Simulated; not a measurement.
This session for a search for lower mean-field states of BGe with the Python package of the program (0.2.0) holds a mistake.

Contents of `bge.xyz`:
```text
2

Ge    0.00000    0.00000    0.00000
B     0.00000    0.00000    1.97500
```

Notebook, run cell by cell (the value of a cell's last expression is shown):

```python
import dft as az
import numpy as np
```

```python
molecule = az.Crystal.molecule_from_extxyz("bge.xyz")
symbols = [site.symbol for site in molecule.cartesian_sites]
```

```python
start = np.array([site.position_ang for site in molecule.cartesian_sites])
for factor in [1.0, 1.3]:
    xyz = (start - start.mean(axis=0)) * factor
    scaled = az.Crystal.molecule()
    for symbol, place in zip(symbols, xyz):
        scaled = scaled.atom(symbol, place.tolist())
    model = (
        scaled.calculation()
        .basis(gaussian="def2-SVP")
        .functional("HF")
        .basis(500)
        .spin("collinear", total=3)  # spin-polarised run
    )
    for search in ("off", "standard"):
        try:
            rep = model.scf(lower_state_search=search).run().report
        except az.DftError as error:
            print(f"x{factor} search {search}: {type(error).__name__}")
            continue
        state = rep["mean_field"]["state"]
        print(f"all distances x{factor}, search {search:8s} E = {rep['free_energy_ev']:.5f} eV  <S^2> = {abs(state['spin_squared']):.3f}  other states met: {len(rep['mean_field']['others'])}")
```

    x1.0 search off: RefusalError
    x1.0 search standard: RefusalError
    x1.3 search off: RefusalError
    x1.3 search standard: RefusalError

What is wrong, and how is it mended?

The fault: a plane-wave cutoff beside a Gaussian basis. Mended:

```diff
--- before
+++ after
@@
         .functional("HF")
-        .basis(500)
         .spin("collinear", total=3)  # spin-polarised run
```

The cells in order, each with its output:

(earlier cells as before)

```python
start = np.array([site.position_ang for site in molecule.cartesian_sites])
for factor in [1.0, 1.3]:
    xyz = (start - start.mean(axis=0)) * factor
    scaled = az.Crystal.molecule()
    for symbol, place in zip(symbols, xyz):
        scaled = scaled.atom(symbol, place.tolist())
    model = (
        scaled.calculation()
        .basis(gaussian="def2-SVP")
        .functional("HF")
        .spin("collinear", total=3)  # spin-polarised run
    )
    for search in ("off", "standard"):
        try:
            rep = model.scf(lower_state_search=search).run().report
        except az.DftError as error:
            print(f"x{factor} search {search}: {type(error).__name__}")
            continue
        state = rep["mean_field"]["state"]
        print(f"all distances x{factor}, search {search:8s} E = {rep['free_energy_ev']:.5f} eV  <S^2> = {abs(state['spin_squared']):.3f}  other states met: {len(rep['mean_field']['others'])}")
```

    all distances x1.0, search off      E = -57133.98783 eV  <S^2> = 3.755  other states met: 0
    all distances x1.0, search standard E = -57133.98783 eV  <S^2> = 3.755  other states met: 0
    all distances x1.3, search off      E = -57132.82657 eV  <S^2> = 3.769  other states met: 0
    all distances x1.3, search standard E = -57132.82657 eV  <S^2> = 3.769  other states met: 3

What to keep in mind:
- Total energies depend on the basis set; only differences at equal settings carry meaning.
- The count of other states can hold repeated and symmetry-equivalent ends of the search; scaling all distances is a test, and for more than two atoms no physical path.
- The species is open-shell (spin multiplicity 4).
- The spin state was assumed, and another may lie lower.
- The whole script took 3.7 s on 1 thread of Arm Neoverse V1, with other jobs on the host, peak memory 0.17 GiB.

(Lines on the test bed's own set-up are left out of the output.)
